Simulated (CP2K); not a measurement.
The system is HfGe.

```
Hf Ge
1.0
     3.21967    0.00000    0.00000
     0.00000    3.21967    0.00000
     0.00000    0.00000    4.10843
Hf Ge
1 1
Direct
  0.50000 0.50000 0.00000
  0.00000 0.00000 0.00000
```

The cell was built by a generator and needn't be a form met in nature.

Base run:

```yaml
Program: CP2K 2026.2
Functional: PBE
Potentials_or_basis: POTENTIAL_UZH Hf GTH-PBE-q12, Ge GTH-PBE-q4; TZVP-MOLOPT-PBE-GTH basis
Density_cutoff: 9184 eV
k_mesh: 8 × 8 × 7
Occupations: fermi-dirac, width 0.05 eV
Spin: no spin polarisation
```

Its results: band gap on the k mesh none (metal or under the smearing width); pressure 61.6 GPa.

Task: The run is repeated on the same cell with these changes: functional from PBE to PBEsol. What comes out?

Result: Band gap on the k mesh none (metal or under the smearing width); pressure 59.2 GPa.

PBEsol binds more tightly than PBE, so the same cell stands under less pressure.

Caveats: the pressure on the cell as given is tens of GPa; spin-orbit coupling is left out, which moves the levels of the heavy elements; the basis of atomic orbitals isn't converged, which shifts pressures, moduli and gaps; the potentials were made for another functional, which shifts forces and pressure (some runs).

Wall time of the runs with 2 atoms in the input: PBE band structure, 34 s; PBEsol band structure, 35 s. They ran on one thread of Arm Neoverse V2. Launch command: `OMP_NUM_THREADS=1 cp2k.psmp -i hfge_bands.inp -o hfge_bands.out`. This isn't a like-for-like benchmark. The hosts were shared, so the times are rough.
